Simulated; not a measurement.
# SiO2: from a guess to a relaxed structure, part 2 of 2

Where does this trial cell of SiO2 go when cell and atoms are let free?

DFT PBE, scalar-relativistic, plane waves, PAW.

**4. Full relaxation**

The end of the coarse run is the new start.

File input.yaml:

```yaml
crystal:
  lattice:
    - [2.6965178952, -0.0147408746, 0.0]
    - [-1.3344968121, 2.3451620422, 0.0]
    - [0.0, 0.0, 27.41713216]
  atoms:
    - { symbol: Si, position: [0.5, 0.5, 0.2917883589] }
    - { symbol: O, position: [0.8333508893, 0.1667996039, 0.3251913236] }
    - { symbol: O, position: [0.1666491107, 0.8332003961, 0.2583853943] }
  periodic: [true, true, false]
basis:
  ecutwfc: 420
kpoints:
  mp_grid: { grid: [10, 10, 1] }
hamiltonian:
  xc: pbe
scf:
  occupations: { method: gaussian, width: 0.02 }
output:
  forces: true
  stress: true
  eigenvalues: true
  write_density: true
  write_potential: true
  elf: true
  volumetric_format: npy
relax:
  adjacent_minimum: "off"
  f_tol: 0.01
  max_steps: 80
  cell: { stress_2d_tol: 0.02 }
```

Started as:

```sh
> dft run input.yaml --threads 1 --pin off --max-ram 2560MiB --backend cpu --events-out ev --progress --plain --runs-dir out
```

Output (excerpt; [...] marks lines left out):

```text
Warning: RAYON_NUM_THREADS=1 ignored (pool sized by the plan → 1); use --threads N
[...]
Pseudopotentials: kind: paw
Pseudopotential: Si, paw, valence charge 4, recommended cutoff 420 eV (normal), Si.paw
Pseudopotential: O, paw, valence charge 6, recommended cutoff 420 eV (normal), O.paw
Functional definition: PBE
[...]
Crystal: 3 atoms, lattice volume = 172.840 Å³
Basis set: ecut = 420 eV, 3433 PW (Γ), exchange–correlation on 40×40×384 points (8 copies of the dense FFT grid, shifted against one another)
Bands: 12, of which v1, the nominal top of the filled ones, is band 8 counted from 1 (7 counted from 0)
Symmetry: 2 space group operations
Space group: P-1 (ITA 2), of the structure as read, at distance tolerance 5.6e-5 Å
k-points: 52 of 100
[...]
SCF iter   1: F=—  HF=-1773.148064 eV  |F-HF|=—  |Δ(HF+E_count)|=         —  Δρ=1.43e-3  dr2=3.67e-3  ethr=1.77e-3  ⟨swp⟩=16.7  Hψ=8577  notcnv=0
[...]
WARN: The output density's exchange-correlation potential varies sharply where the density is thin. Do not read a vacuum level from v_tot or v_xc, or from such a field of the output density. On a cell that repeats whose density bears no net charge and no dipole along the vacuum's axis use [...]
--- 2D stress c σ (N/m, compression-positive) ---
        0.003330      -0.003377       0.000000
       -0.003377      -0.012653       0.000000
        0.000000       0.000000      -0.000000
  P = ½ c Tr σ = -0.0047 N/m
--- Band table (eV; the first three rows and the last of 52) ---
  k-point 0: bands = ["-29.9336", "-26.2075", "-13.4488", "-10.8951", "-10.8943", "-9.8385", "-9.8372", "-9.5401", "-2.3731", "-0.5913 (-0.5915°)", "-0.1869", "-0.0805"]
[...]
  ° read free of the cell's end (the report's vacuum.weakly_bound_levels)
--- Relaxed structure (3 steps of the walk, 3 accepted, 1 SCFs on fresh bases) ---
  F+E_penalty+E_count = -1773.14864626 eV   max|allowed force component| = 2.066e-3 eV/Å   (the final SCF, on the basis selected at the relaxed cell)
  cell:  # Å, volume = 172.8799 Å³
    - [2.6981296627096727, -0.015250717869341384, -7.194966164649928e-116]
    - [-1.3357412019980999, 2.344554483772135, 2.3804178597319106e-115]
    - [-7.185778809951141e-115, 2.374029220161263e-114, 27.41713216]
  atoms:
    - { symbol: Si, position: [0.5, 0.5, 0.2917883589333334] }
    - { symbol: O, position: [0.8333440122171681, 0.16673114362777672, 0.32518950520421697] }
    - { symbol: O, position: [0.16665598778283194, 0.8332688563722231, 0.25838721266244985] }
```

Run time: 48 s. Hardware: 1 thread of Intel Xeon Platinum 8375C at 2.90GHz (Ice Lake), shared host; peak memory 0.51 GiB.

Relaxation path:

```tsv
step	energy from step 1 (eV/cell)	largest force component (eV/Å)	area (Å²)
1	0.0000	0.0012	6.304
2	0.0000	0.0070	6.305
3	0.0000	0.0020	6.306
4	0.0000	0.0021	6.306
```

Step 1 is the start. The plane-wave basis is chosen anew at step 4, where the geometry repeats and the energy can jump.

```tsv
	before	after
a (Å)	2.697	2.698
b (Å)	2.698	2.698
γ (°)	120.0	120.0
area (Å²/atom)	2.10	2.10
thickness between outermost nuclei (Å)	1.83	1.83
shortest distance (Å)	1.806	1.807
layer group	p-3m1 (No. 72)	p-3m1 (No. 72)
```

Density in a lattice plane of the grid's cell (edges 2.70 and 27.42 Å, at 0.167 of the third edge), which holds O.

Ten even steps from '0' (0.00 e/Å³) to '9' (1.45 e/Å³):
```
000000
000000
000000
000000
000000
000000
000000
000000
000000
000000
000000
000000
410149
632369
035200
000000
000000
000000
000000
000000
```
Columns run along the first of these edges and rows up along the second, over one cell in 6 and 20 even steps from the bottom left corner. Atoms in the plane (fractional): O at (0.83, 0.33).

ELF in the same plane.

Ten even steps from '0' (0.00) to '9' (0.88):
```
000000
000000
000000
000000
000000
000000
000000
000000
000000
000000
000000
000000
940499
742378
168610
000000
000000
000000
000000
000000
```
Columns run along the first of these edges and rows up along the second, over one cell in 6 and 20 even steps from the bottom left corner. Atoms in the plane (fractional): O at (0.83, 0.33).

Both are smooth fields of the valence electrons: close to the nuclei they are not physical.

Maxima of ELF outside the ion cores: 0.89 beside O, off the lines to its neighbours, 0.6 Å from O; 0.86 on the O–Si line, 0.7 Å from O.

**5. What came out**

This closing draws on all 2 parts.

| quantity | value |
| --- | --- |
| symmetry at the end (tolerance 0.02 Å) | layer group p-3m1 (No. 72) |
| relaxed cell | a = 2.698 Å, b = 2.698 Å, γ = 120.0° |
| area | 2.10 Å²/atom |
| thickness between outermost nuclei | 1.83 Å |
| energy over the elements (uncorrected; H, N, O, F and Cl as molecules) | -2.47 eV/atom |
| gap on the mesh | 6.61 eV |

What this shows: The symmetry goes from layer group p-1 (No. 2) to layer group p-3m1 (No. 72), at nearly the size of the first guess. It lies below the elements, which doesn't yet make it stable: competing phases were not computed in this session. No finished test with a distortion of lower symmetry is shown, so the end may be a saddle point.
